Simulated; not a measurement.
# SnI2: the cost of one run

Computed with an electronic-structure code (DFT PBE, scalar-relativistic, plane waves, PAW, unless a step's input says otherwise).

## Step 1: The starting structure

Symmetry: P4/mmm, No. 123, tetragonal system. The conventional cell has a = 6.236 Å, b = 6.236 Å, c = 5.737 Å, α = 90.00°, β = 90.00°, γ = 90.00°. Around I (site symmetry 4mm) lie 1 I at 1.90 Å.

Structure file:

```
CELL_PARAMETERS angstrom
6.23579 0.00000 0.00000
0.00000 6.23579 0.00000
0.00000 0.00000 5.73695
ATOMIC_POSITIONS crystal
Sn 0.00000 0.00000 0.50000
I 0.50000 0.50000 0.66574
I 0.50000 0.50000 0.33426
```

The cell is invented: random cell by space group and Wyckoff sites (P4/mmm, No. 123). Its size is a rough estimate.

## Step 2: A first look at the guess

input.yaml reads:

```yaml
crystal:
  lattice:
    - [6.23578854, 0.0, 0.0]
    - [0.0, 6.23578854, 0.0]
    - [0.0, 0.0, 5.73694714]
  atoms:
    - { symbol: Sn, position: [0.0, 0.0, 0.5] }
    - { symbol: I, position: [0.5, 0.5, 0.6657351] }
    - { symbol: I, position: [0.5, 0.5, 0.3342649] }
basis:
  ecutwfc: 420
kpoints:
  mp_grid: { grid: [4, 4, 4] }
hamiltonian:
  xc: pbe
scf:
  occupations: { method: gaussian, width: 0.1 }
  lower_state_search: "off"
output:
  forces: true
  stress: true
  eigenvalues: true
```

Launch:

```console
$ dft run input.yaml --threads 1 --pin off --max-ram 2048MiB --backend cpu --events-out ev --progress --plain --runs-dir out
```

Q: Estimate wall time and peak memory on 1 thread of Arm Neoverse V2, shared host.

About 7.7 s, with a peak of 0.45 GiB.
